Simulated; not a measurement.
# ZrBiS3: one candidate structure, part 3 of 3

Aim: relax ZrBiS3 from this start, hexagonal perovskite (2H) type (P6_3/mmc, No. 194), and see where it ends.

DFT PBE, scalar-relativistic, plane waves, PAW.

### Step 4. Relaxing cell and atoms

input.yaml reads:

```yaml
crystal:
  lattice:
    - [6.7472015825, 0.0, 0.0]
    - [-3.3736007913, 5.8432479749, 0.0]
    - [0.0, 0.0, 5.9523888399]
  atoms:
    - { symbol: Zr, position: [0.3333333333, 0.6666666667, 0.75] }
    - { symbol: Zr, position: [0.6666666667, 0.3333333333, 0.25] }
    - { symbol: Bi, position: [0.0, 0.0, 0.5] }
    - { symbol: Bi, position: [0.0, 0.0, 0.0] }
    - { symbol: S, position: [0.1925657097, 0.3851314194, 0.25] }
    - { symbol: S, position: [0.8074342903, 0.1925657097, 0.75] }
    - { symbol: S, position: [0.8074342903, 0.6148685806, 0.75] }
    - { symbol: S, position: [0.1925657097, 0.8074342903, 0.25] }
    - { symbol: S, position: [0.6148685806, 0.8074342903, 0.25] }
    - { symbol: S, position: [0.3851314194, 0.1925657097, 0.75] }
basis:
  ecutwfc: 420
kpoints:
  mp_grid: { grid: [6, 6, 6] }
hamiltonian:
  xc: pbe
scf:
  occupations: { method: gaussian, width: 0.1 }
output:
  forces: true
  stress: true
  eigenvalues: true
relax:
  adjacent_minimum: "off"
  f_tol: 0.01
  max_steps: 80
  cell: { stress_tol: 0.05 }
```

Started as:

```
$ dft run input.yaml --threads 1 --pin off --max-ram 2560MiB --backend cpu --events-out ev --progress --plain --runs-dir out
```

Log:

```text
Warning: RAYON_NUM_THREADS=1 ignored (pool sized by the plan → 1); use --threads N
Engine: dft, aarch64-unknown-linux-gnu
Pseudopotentials: kind: paw
Pseudopotential: Zr, paw, valence charge 12, recommended cutoff 420 eV (normal), Zr.paw
Pseudopotential: Bi, paw, valence charge 15, recommended cutoff 420 eV (normal), Bi.paw
Pseudopotential: S, paw, valence charge 6, recommended cutoff 420 eV (normal), S.paw
Functional definition: PBE
  parameter kappa = 0.804
  parameter beta = 0.06672455060314922
  exchange = pbe_x(kappa = kappa, mu = beta*pi^2/3)
  correlation = pbe_c(beta = beta)
Crystal: 10 atoms, lattice volume = 234.676 Å³
Basis set: ecut = 420 eV, 4567 PW (Γ), exchange–correlation on 96×96×80 points (8 copies of the dense FFT grid, shifted against one another)
Bands: 55, of which v1, the nominal top of the filled ones, is band 45 counted from 1 (44 counted from 0)
Symmetry: 24 space group operations
Space group: P63/mmc (ITA 194), of the structure as read, at distance tolerance 6.2e-5 Å
k-points: 28 of 216
Non-local potential: Zr, projectors of the file, l = 0: 3, l = 1: 2, l = 2: 2, l = 3: 2
Non-local potential: Bi, projectors of the file, l = 0: 2, l = 1: 2, l = 2: 2, l = 3: 2
Non-local potential: S, projectors of the file, l = 0: 2, l = 1: 2, l = 2: 2
PAW form: soft (Blöchl's): semilocal exchange-correlation on the pseudo side does not see the compensation charge
PAW one-centre angular grid: Zr, 590 points (default); XC on 64 Gauss nodes
PAW one-centre angular grid: Bi, 590 points (default); XC on 64 Gauss nodes
PAW one-centre angular grid: S, 110 points (default); XC on 64 Gauss nodes
Initial density: superposition of atomic densities (neutral atoms: chi_scale 0, normalization atom), corrected by the library's trained network
Initial wavefunctions: pseudopotential atomic-orbital guess
Functional: x = pbe(κ = 0.804, μ = 0.2195149727645171), c = pbe(β = 0.06672455060314922)
SCF iter   1: F=—  HF=-38570.222815 eV  |F-HF|=—  |Δ(HF+E_count)|=         —  Δρ=3.00e-3  dr2=3.00e-2  ethr=1.77e-3  ⟨swp⟩=6.3  Hψ=6264  notcnv=0
preconditioner: auto → Kerker (q_TF=auto, 2.326 Å⁻¹)  [metal: Δε(μ)=0.006 eV  Ē_g=6.691 eV  σ=0.100 eV  W_gap=0.04  n_scr=46 (ndim 8)  ℏωp=17.8 eV  f_vac=0.000  D(μ)=15.50/eV (n_scr^D=162)]
SCF iter   2: F=—  HF=-38570.222849 eV  |F-HF|=—  |Δ(HF+E_count)|=   3.42e-5  Δρ=1.75e-3  dr2=1.09e-2  ethr=3.33e-5  ⟨swp⟩=1.1  Hψ=1800  notcnv=0
SCF iter   3: F=—  HF=-38570.222926 eV  |F-HF|=—  |Δ(HF+E_count)|=   7.74e-5  Δρ=3.95e-4  dr2=8.08e-4  ethr=1.21e-5  ⟨swp⟩=2.0  Hψ=2053  notcnv=0
SCF iter   4: F=—  HF=-38570.222849 eV  |F-HF|=—  |Δ(HF+E_count)|=   7.68e-5  Δρ=1.32e-4  dr2=4.51e-5  ethr=8.98e-7  ⟨swp⟩=2.0  Hψ=2368  notcnv=0
SCF iter   5: F=—  HF=-38570.222909 eV  |F-HF|=—  |Δ(HF+E_count)|=   5.96e-5  Δρ=2.86e-5  dr2=3.36e-6  ethr=5.01e-8  ⟨swp⟩=2.0  Hψ=2802  notcnv=0
SCF iter   6: F=—  HF=-38570.222910 eV  |F-HF|=—  |Δ(HF+E_count)|=   1.40e-6  Δρ=1.28e-5  dr2=5.00e-7  ethr=3.73e-9  ⟨swp⟩=2.0  Hψ=1978  notcnv=0
SCF iter   7: F=-38570.222911 eV  HF=-38570.222911 eV  |F-HF|=3.91e-9  |Δ(HF+E_count)|=   1.24e-7  Δρ=3.38e-6  dr2=3.53e-8  ethr=1.11e-10  ⟨swp⟩=7.8  Hψ=6358  notcnv=0
SCF 1 converged in 7 iterations: F = -38570.222911 eV  dr2 = 3.53e-8
relax step   1: F+E_penalty+E_count = -38570.22291054 eV  Δ(F+E_penalty+E_count) = +0.000e0 eV  max|allowed force component| = 1.070e-1 eV/Å  Δτ_max = 0.0000 Å  P = +0.094 GPa  Ω = 234.676 Å³  (7 SCF iters, dr2 threshold 1.00e-7 eV, accepted)
Crystal: 10 atoms, lattice volume = 234.934 Å³
Initial density: handed on by an earlier stage of this run
Initial wavefunctions: those handed on with the density
iter 1 solved again at ethr=2.16e-6 eV; its pass at ethr=3.10e-3 eV (dr2=1.94e-3 eV) is discarded
SCF iter   1: F=—  HF=-38570.223628 eV  |F-HF|=—  |Δ(HF+E_count)|=         —  Δρ=5.63e-4  dr2=1.71e-3  ethr=2.16e-6  ⟨swp⟩=2.4  Hψ=7019  notcnv=0
preconditioner: auto → Kerker (q_TF=auto, 2.325 Å⁻¹)  [metal: Δε(μ)=0.006 eV  Ē_g=6.693 eV  σ=0.100 eV  W_gap=0.03  n_scr=46 (ndim 8)  ℏωp=17.8 eV  f_vac=0.000  D(μ)=15.72/eV (n_scr^D=162)]
SCF iter   2: F=—  HF=-38570.223439 eV  |F-HF|=—  |Δ(HF+E_count)|=   1.89e-4  Δρ=3.24e-4  dr2=5.00e-4  ethr=1.90e-6  ⟨swp⟩=1.5  Hψ=1556  notcnv=0
SCF iter   3: F=—  HF=-38570.223390 eV  |F-HF|=—  |Δ(HF+E_count)|=   4.84e-5  Δρ=7.85e-5  dr2=5.14e-5  ethr=5.56e-7  ⟨swp⟩=2.0  Hψ=2005  notcnv=0
SCF iter   4: F=—  HF=-38570.223381 eV  |F-HF|=—  |Δ(HF+E_count)|=   9.47e-6  Δρ=2.53e-5  dr2=2.20e-6  ethr=5.71e-8  ⟨swp⟩=2.0  Hψ=2070  notcnv=0
iter 5 did not close the SCF: its close was put off for the readings that it lacked (scf_convergence_deferred on its scf_iter line)
SCF iter   5: F=-38570.223381 eV  HF=-38570.223381 eV  |F-HF|=9.06e-8  |Δ(HF+E_count)|=   9.84e-8  Δρ=9.72e-6  dr2=2.48e-7  ethr=2.45e-9  ⟨swp⟩=2.0  Hψ=2832  notcnv=0
SCF iter   6: F=-38570.223381 eV  HF=-38570.223381 eV  |F-HF|=2.86e-9  |Δ(HF+E_count)|=   4.83e-9  Δρ=2.00e-6  dr2=1.29e-8  ethr=2.76e-10  ⟨swp⟩=3.3  Hψ=5763  notcnv=0
SCF 2 converged in 6 iterations: F = -38570.223381 eV  dr2 = 1.29e-8
relax step   2: F+E_penalty+E_count = -38570.22338079 eV  Δ(F+E_penalty+E_count) = -4.703e-4 eV  max|allowed force component| = 1.059e-1 eV/Å  Δτ_max = 0.0137 Å  P = -0.249 GPa  Ω = 234.934 Å³  energy of the carried Pulay correction = -3.249e-5 eV  (6 SCF iters, dr2 threshold 7.16e-7 eV, accepted)
Crystal: 10 atoms, lattice volume = 234.571 Å³
iter 1 solved again at ethr=3.22e-7 eV; its pass at ethr=3.10e-3 eV (dr2=2.90e-4 eV) is discarded
SCF iter   1: F=—  HF=-38570.225978 eV  |F-HF|=—  |Δ(HF+E_count)|=         —  Δρ=2.23e-4  dr2=2.49e-4  ethr=3.22e-7  ⟨swp⟩=2.9  Hψ=7047  notcnv=0
preconditioner: auto → Kerker (q_TF=auto, 2.326 Å⁻¹)  [metal: Δε(μ)=0.002 eV  Ē_g=6.696 eV  σ=0.100 eV  W_gap=0.01  n_scr=46 (ndim 8)  ℏωp=17.8 eV  f_vac=0.000  D(μ)=15.69/eV (n_scr^D=162)]
SCF iter   2: F=—  HF=-38570.226139 eV  |F-HF|=—  |Δ(HF+E_count)|=   1.61e-4  Δρ=1.31e-4  dr2=7.92e-5  ethr=2.77e-7  ⟨swp⟩=1.7  Hψ=1621  notcnv=0
SCF iter   3: F=—  HF=-38570.226125 eV  |F-HF|=—  |Δ(HF+E_count)|=   1.39e-5  Δρ=2.79e-5  dr2=6.18e-6  ethr=8.80e-8  ⟨swp⟩=2.0  Hψ=2045  notcnv=0
iter 4 did not close the SCF: its close was put off for the readings that it lacked (scf_convergence_deferred on its scf_iter line)
SCF iter   4: F=-38570.226124 eV  HF=-38570.226124 eV  |F-HF|=2.19e-8  |Δ(HF+E_count)|=   1.04e-6  Δρ=9.27e-6  dr2=2.01e-7  ethr=6.86e-9  ⟨swp⟩=2.0  Hψ=2214  notcnv=0
iter 5 did not close the SCF: its close was put off for the readings that it lacked (scf_convergence_deferred on its scf_iter line)
SCF iter   5: F=-38570.226124 eV  HF=-38570.226124 eV  |F-HF|=1.45e-9  |Δ(HF+E_count)|=   4.41e-9  Δρ=3.08e-6  dr2=2.26e-8  ethr=2.23e-10  ⟨swp⟩=2.1  Hψ=2814  notcnv=0
SCF iter   6: F=-38570.226124 eV  HF=-38570.226124 eV  |F-HF|=4.37e-11  |Δ(HF+E_count)|=   3.01e-9  Δρ=6.62e-7  dr2=1.47e-9  ethr=2.52e-11  ⟨swp⟩=1.7  Hψ=4103  notcnv=0
SCF 3 converged in 6 iterations: F = -38570.226124 eV  dr2 = 1.47e-9
relax step   3: F+E_penalty+E_count = -38570.22612437 eV  Δ(F+E_penalty+E_count) = -2.744e-3 eV  max|allowed force component| = 4.522e-3 eV/Å  Δτ_max = 0.0065 Å  P = -0.020 GPa  Ω = 234.571 Å³  energy of the carried Pulay correction = +1.322e-5 eV  (6 SCF iters, dr2 threshold 7.01e-7 eV, accepted)
Initial wavefunctions: pseudopotential atomic-orbital guess (no wavefunctions were taken with the density)
iter 1 solved again at ethr=3.31e-7 eV; its pass at ethr=3.10e-3 eV (dr2=2.98e-4 eV) is discarded
SCF iter   1: F=—  HF=-38570.226094 eV  |F-HF|=—  |Δ(HF+E_count)|=         —  Δρ=2.69e-6  dr2=5.15e-9  ethr=3.31e-7  ⟨swp⟩=3.2  Hψ=11012  notcnv=0
eigensolver tolerance schedule: the retry pair's looser diagonalisation over-reported the residual by 57791.07 of it (diagonalisation noise at an unbounded share of the residual, at the tolerance the schedule requests for it); recorded, not acted on — ethr = c·dr2/N_el stays at c = 1.0e-1
preconditioner: auto → Kerker (q_TF=auto, 2.326 Å⁻¹)  [metal: Δε(μ)=0.002 eV  Ē_g=6.696 eV  σ=0.100 eV  W_gap=0.01  n_scr=46 (ndim 8)  ℏωp=17.8 eV  f_vac=0.000  D(μ)=15.68/eV (n_scr^D=162)]
SCF iter   2: F=—  HF=-38570.226123 eV  |F-HF|=—  |Δ(HF+E_count)|=   2.95e-5  Δρ=1.40e-6  dr2=1.30e-9  ethr=5.73e-12  ⟨swp⟩=4.1  Hψ=4503  notcnv=0
SCF iter   3: F=—  HF=-38570.226123 eV  |F-HF|=—  |Δ(HF+E_count)|=   4.10e-9  Δρ=6.11e-7  dr2=4.09e-10  ethr=1.44e-12  ⟨swp⟩=1.1  Hψ=1545  notcnv=0
iter 4 did not close the SCF: its close was put off for the readings that it lacked (scf_convergence_deferred on its scf_iter line)
SCF iter   4: F=-38570.226123 eV  HF=-38570.226123 eV  |F-HF|=1.46e-11  |Δ(HF+E_count)|=  7.79e-10  Δρ=1.25e-7  dr2=4.30e-11  ethr=1.00e-12  ⟨swp⟩=1.1  Hψ=1542  notcnv=0
iter 5 did not close the SCF: its close was put off for the readings that it lacked (scf_convergence_deferred on its scf_iter line)
SCF iter   5: F=-38570.226123 eV  HF=-38570.226123 eV  |F-HF|=7.28e-12  |Δ(HF+E_count)|=  2.91e-11  Δρ=5.00e-8  dr2=6.83e-12  ethr=1.00e-12  ⟨swp⟩=1.0  Hψ=1540  notcnv=0
iter 6 did not close the SCF: its close was put off for the readings that it lacked (scf_convergence_deferred on its scf_iter line)
SCF iter   6: F=-38570.226123 eV  HF=-38570.226123 eV  |F-HF|=7.28e-12  |Δ(HF+E_count)|=  7.28e-12  Δρ=2.03e-8  dr2=9.96e-13  ethr=1.00e-12  ⟨swp⟩=1.0  Hψ=1540  notcnv=0
iter 7 did not close the SCF: its close was put off for the readings that it lacked (scf_convergence_deferred on its scf_iter line)
SCF iter   7: F=-38570.226123 eV  HF=-38570.226123 eV  |F-HF|=2.91e-11  |Δ(HF+E_count)|=  1.46e-11  Δρ=9.65e-9  dr2=1.85e-13  ethr=1.00e-12  ⟨swp⟩=1.0  Hψ=1540  notcnv=0
SCF iter   8: F=-38570.226123 eV  HF=-38570.226123 eV  |F-HF|=7.28e-12  |Δ(HF+E_count)|=  2.18e-11  Δρ=3.01e-9  dr2=9.86e-15  ethr=1.00e-12  ⟨swp⟩=2.1  Hψ=3970  notcnv=0
SCF 4 converged in 8 iterations: F = -38570.226123 eV  dr2 = 9.86e-15
relax step   4: F+E_penalty+E_count = -38570.22612330 eV  Δ(F+E_penalty+E_count) = +1.071e-6 eV  max|allowed force component| = 4.523e-3 eV/Å  Δτ_max = 0.0000 Å  P = -0.021 GPa  Ω = 234.571 Å³  stress off target by 3.91e-2 GPa  SCF on the basis re-selected at this cell (its energy is not comparable with the rows above)  (8 SCF iters)
basis re-selected at this cell: Δ(F+E_penalty+E_count) = +1.071e-6 eV, ΔP = -0.000 GPa vs the last step (what re-selecting the basis moved, of the pressure what is left beyond the Pulay correction that the steps carried, after the strain that the cell walked since its last selection, with what the two solves' SCF thresholds leave and, on support functions, any second-order correction that the steps lacked; it is no measure of the basis error at this ecutwfc). This SCF's stress stands 3.91e-2 GPa from its target on what of the cell is left free (relax.cell.stress_tol is 5.00e-2 GPa) and its largest allowed force component is 4.52e-3 eV/Å (relax.f_tol is 1.00e-2 eV/Å): within both
SCF converged after 8 iterations
Free energy (F): -38570.226123 eV
Harris-Foulkes:  -38570.226123 eV  (|F-HF|=7.28e-12)
Internal energy: -38570.147741 eV  (E = F + TS)
E sigma→0 (E₀):  -38570.186932 eV
Entropy (-TS):   -0.078382 eV (-7.838 meV/atom)
Fermi energy:    9.755727 eV
--- Per-component energies (eV) ---
  E_band       = -478.852532
  E_kinetic    = 1892.956748
  E_local      = -5624.931005  (includes V_loc(G=0)·N_el)
  E_nonlocal   = 1462.678987
  E_hartree    = 1869.919953
  E_xc         = -1202.896903
  E_vxc        = -1187.204078  (∫ρ·V_xc dr)
  E_paw        = -30835.714599  (= ΣΔE_a)
  E_vpaw       = -762.192310  (= ΣTr[D̂ρ^β])
  E_aug_tail   = -0.000780  (compensation charges beyond the density's cutoff)
  E_ewald      = -6132.160143
  E_smearing   = -0.078382  (= −TS)
  E_closure    = 0.000000  (closes the sum)
  Σ components = -38570.226123   (vs F -38570.226123, Δ=0.00e0)
--- Forces (eV/Å), atoms counted from 1 ---
  atom   1  Zr    -0.00000000     0.00000000     0.00000000
  atom   2  Zr     0.00000000    -0.00000000     0.00000000
  atom   3  Bi     0.00000000     0.00000000    -0.00000000
  atom   4  Bi    -0.00000000     0.00000000     0.00000000
  atom   5  S      0.00000000    -0.00452302     0.00000000
  atom   6  S      0.00391705    -0.00226151     0.00000000
  atom   7  S     -0.00000000     0.00452302     0.00000000
  atom   8  S     -0.00391705     0.00226151     0.00000000
  atom   9  S      0.00391705     0.00226151     0.00000000
  atom  10  S     -0.00391705    -0.00226151     0.00000000
  max |Σ_I F_I| component: 1.17e-17 eV/Å
--- Stress (GPa, compression-positive) ---
       -0.039138       0.000000       0.000000
        0.000000      -0.039138       0.000000
        0.000000       0.000000       0.016408
  P = ⅓ Tr σ = -0.0206 GPa (-0.206 kbar)
--- Band table (eV; the first three rows and the last of 28) ---
  k-point 0: bands = ["-41.4904", "-41.4901", "-19.4444", "-19.4410", "-19.3746", "-19.3746", "-19.3717", "-19.3717", "-14.3228", "-14.0890", "-14.0890", "-13.8876", "-13.8876", "-13.8619", "-13.8619", "-13.8081", "-13.8081", "-13.6688", "-6.0385", "-4.0404", "-3.2020", "-3.2020", "-2.4916", "-2.4916", "-1.6591", "-0.9348", "2.2504", "4.7750", "4.7750", "5.0065", "5.0065", "5.2264", "5.2264", "6.2539", "6.7272", "6.8060", "6.8060", "7.0160", "8.0469", "8.0804", "8.0804", "8.7459", "8.7459", "9.0117", "9.2021", "9.6100", "9.6100", "9.7533", "9.8030", "9.8434", "9.8434", "10.2359", "10.2359", "10.4379", "10.4379"]
  k-point 1: bands = ["-41.4903", "-41.4902", "-19.4444", "-19.4414", "-19.3744", "-19.3744", "-19.3719", "-19.3719", "-14.2794", "-14.0718", "-14.0718", "-13.8850", "-13.8850", "-13.8681", "-13.8681", "-13.8231", "-13.8231", "-13.7130", "-5.9429", "-4.2318", "-3.1565", "-3.1565", "-2.5416", "-2.5416", "-1.6218", "-1.0464", "2.7007", "4.6537", "4.6537", "4.6567", "4.6567", "5.7455", "5.7455", "6.1178", "6.2423", "7.0464", "7.0464", "7.0898", "8.0867", "8.0867", "8.1013", "8.6454", "8.6454", "8.9337", "9.5756", "9.6346", "9.6346", "9.6860", "9.6860", "9.8093", "9.8300", "10.2455", "10.2455", "10.2937", "10.2937"]
  k-point 2: bands = ["-41.4903", "-41.4902", "-19.4440", "-19.4423", "-19.3738", "-19.3738", "-19.3724", "-19.3724", "-14.1606", "-14.0243", "-14.0243", "-13.8981", "-13.8981", "-13.8776", "-13.8776", "-13.8505", "-13.8505", "-13.8334", "-5.6624", "-4.6964", "-3.0309", "-3.0309", "-2.6763", "-2.6763", "-1.5221", "-1.2301", "3.6978", "4.4053", "4.4053", "4.4494", "4.4494", "5.4871", "6.0323", "6.4726", "6.4726", "6.8730", "7.4390", "7.4390", "8.0870", "8.0870", "8.2559", "8.4420", "8.4420", "8.7329", "9.3888", "9.3888", "9.6695", "9.7092", "9.7180", "9.7180", "10.0178", "10.0178", "10.1356", "10.1356", "10.2021"]
  k-point 27: bands = ["-41.4902", "-41.4902", "-19.4434", "-19.4434", "-19.3733", "-19.3733", "-19.3732", "-19.3732", "-13.9974", "-13.9974", "-13.9596", "-13.9596", "-13.9594", "-13.9594", "-13.8665", "-13.8665", "-13.8665", "-13.8665", "-4.7758", "-4.7758", "-3.9966", "-3.9966", "-2.8840", "-2.8840", "-0.1678", "-0.1678", "3.8469", "3.8469", "4.2534", "4.2534", "5.4559", "5.4559", "5.9193", "5.9193", "6.1401", "6.1401", "6.5699", "6.5699", "7.2370", "7.2370", "7.9538", "7.9538", "8.8443", "8.8443", "9.7496", "9.7496", "9.9827", "9.9827", "10.5392", "10.5392", "10.6670", "10.6670", "10.6894", "10.6894", "11.9038"]
--- Relaxed structure (3 steps of the walk, 3 accepted, 1 SCFs on fresh bases) ---
  F+E_penalty+E_count = -38570.22612330 eV   max|allowed force component| = 4.523e-3 eV/Å   (the final SCF, on the basis selected at the relaxed cell)
  cell:  # Å, volume = 234.5714 Å³
    - [6.736909029659223, 2.882335002971581e-11, -5.7858627028708995e-31]
    - [-3.3684545148545735, 5.834334362655248, -1.1720095181289718e-19]
    - [2.478072931479452e-34, -1.193900448167158e-19, 5.967921161151816]
  atoms:
    - { symbol: Zr, position: [0.33333333333333326, 0.6666666666666669, 0.75] }
    - { symbol: Zr, position: [0.6666666666666669, 0.3333333333333333, 0.24999999999999997] }
    - { symbol: Bi, position: [-4.108696451966797e-20, -1.335944610845809e-19, 0.49999999999999994] }
    - { symbol: Bi, position: [-4.10869645196679e-20, -1.3359446108458094e-19, 1.0785193397074236e-35] }
    - { symbol: S, position: [0.19317468499798887, 0.3863493699959778, 0.24999999999999997] }
    - { symbol: S, position: [0.806825315002011, 0.1931746849979889, 0.75] }
    - { symbol: S, position: [0.8068253150020112, 0.6136506300040223, 0.75] }
    - { symbol: S, position: [0.19317468499798884, 0.806825315002011, 0.24999999999999997] }
    - { symbol: S, position: [0.6136506300040221, 0.8068253150020112, 0.24999999999999997] }
    - { symbol: S, position: [0.3863493699959778, 0.1931746849979889, 0.75] }
```

Wall time 2.7 min (1 thread of Arm Neoverse N1, shared host); peak memory 0.69 GiB.

Relaxation path:

| step | E - E(step 1) (eV/cell) | largest force component (eV/Å) | pressure (GPa) | volume (Å³) |
| --- | --- | --- | --- | --- |
| 1 | 0.0000 | 0.1070 | 0.09 | 234.68 |
| 2 | -0.0005 | 0.1059 | -0.25 | 234.93 |
| 3 | -0.0032 | 0.0045 | -0.02 | 234.57 |
| 4 | -0.0032 | 0.0045 | -0.02 | 234.57 |

Step 1 is the start. Step 4 repeats the geometry before it on a plane-wave basis chosen anew for that cell, so its energy need not be comparable with the rows above.

|  | before | after | change |
| --- | --- | --- | --- |
| a (Å) | 6.747 | 6.737 | -0.2 % |
| b (Å) | 6.747 | 6.737 | -0.2 % |
| c (Å) | 5.952 | 5.968 | +0.3 % |
| volume (Å³/atom) | 23.47 | 23.46 | 0.0 % |
| shortest distance (Å) | 2.698 | 2.703 | +0.2 % |
| space group (0.01 Å) | P6_3/mmc | P6_3/mmc | same |

Forces and stress were held to the start's 24 operations: a distortion of lower symmetry was not tested.

### Step 5. Changed: hubbard.sites [{species: Zr, l: d, u_eff: 1.0}], hubbard.double_counting fll

input.yaml reads:

```yaml
crystal:
  lattice:
    - [6.7369090297, 0.0, 0.0]
    - [-3.3684545149, 5.8343343627, 0.0]
    - [0.0, 0.0, 5.9679211612]
  atoms:
    - { symbol: Zr, position: [0.3333333333, 0.6666666667, 0.75] }
    - { symbol: Zr, position: [0.6666666667, 0.3333333333, 0.25] }
    - { symbol: Bi, position: [0.0, 0.0, 0.5] }
    - { symbol: Bi, position: [0.0, 0.0, 0.0] }
    - { symbol: S, position: [0.193174685, 0.38634937, 0.25] }
    - { symbol: S, position: [0.806825315, 0.193174685, 0.75] }
    - { symbol: S, position: [0.806825315, 0.61365063, 0.75] }
    - { symbol: S, position: [0.193174685, 0.806825315, 0.25] }
    - { symbol: S, position: [0.61365063, 0.806825315, 0.25] }
    - { symbol: S, position: [0.38634937, 0.193174685, 0.75] }
basis:
  ecutwfc: 420
kpoints:
  mp_grid: { grid: [6, 6, 6] }
hamiltonian:
  xc: pbe
  hubbard: { sites: [{ species: Zr, l: d, u_eff: 1.0 }], double_counting: fll }
scf:
  occupations: { method: gaussian, width: 0.1 }
output:
  forces: true
  eigenvalues: true
  stress: true
```

Started as:

```
$ dft run input.yaml --threads 1 --pin off --max-ram 2560MiB --backend cpu --events-out ev --progress --plain --runs-dir out
```

Log (excerpt; [...] marks lines left out):

```text
Warning: RAYON_NUM_THREADS=1 ignored (pool sized by the plan → 1); use --threads N
Zr: projections on atomic orbitals take those of the free atom [Ar 3d10] 4s2 4p6 4d2 5s2, of charge +0.00 (hamiltonian.pseudopotentials.projection_atoms); the dataset's partial waves leave at most 4.4e-6 of an orbital's norm unspanned inside its sphere
[...]
  atom   5  S      0.00000000    -0.01548696     0.00000000
  atom   6  S      0.01341210    -0.00774348     0.00000000
  atom   7  S     -0.00000000     0.01548696     0.00000000
  atom   8  S     -0.01341210     0.00774348     0.00000000
[...]
--- Stress (GPa, compression-positive) ---
        0.229060      -0.000000       0.000000
        0.000000       0.229060       0.000000
        0.000000       0.000000       0.219393
  P = ⅓ Tr σ = 0.2258 GPa (2.258 kbar)
--- Band table (eV; the first three rows and the last of 28) ---
[...]
Occupation matrices written to <dir>
```

Run time: 61 s. Hardware: 1 thread of Arm Neoverse N1, shared host; peak memory 0.89 GiB.

```
    run     ending                                                     energy change  pressure (GPa)  gap (eV)  force (eV/Å)  cycles     time
 step 4  converged                                                                 0             0.0      0.00          0.00       -  2.7 min
variant  converged  +188.7 meV/atom (Hubbard term changed: no physical gain or loss)             0.2      0.00          0.02       9     61 s
```

Changing the Hubbard U and double counting of the Hubbard term moves the energy by +188.7 meV/atom. The U term adds an energy of its own, so the shift says nothing about which run is better.

### Step 6. Results

What follows sums up all 3 parts. Changes of volume or cell count from the first structure of part 1.

Formation energies count from the elements, computed with the same settings in runs not shown here.

| quantity | value |
| --- | --- |
| cell | a = 6.737 Å, b = 6.737 Å, c = 5.968 Å, α = 90.00°, β = 90.00°, γ = 120.00° |
| space group | P6_3/mmc (No. 194) |
| volume | 23.46 Å³/atom |
| gap on the mesh | none (metal) |
| formation energy from the elements | +0.294 eV/atom |

**Reading.** The space group stayed P6_3/mmc, and from the first guess the volume went from 22.39 to 23.46 Å³/atom. The formation energy of +0.29 eV/atom is positive, so the elements lie lower than this structure; another structure of the compound can lie lower. The runs treat Bi without spin-orbit coupling.
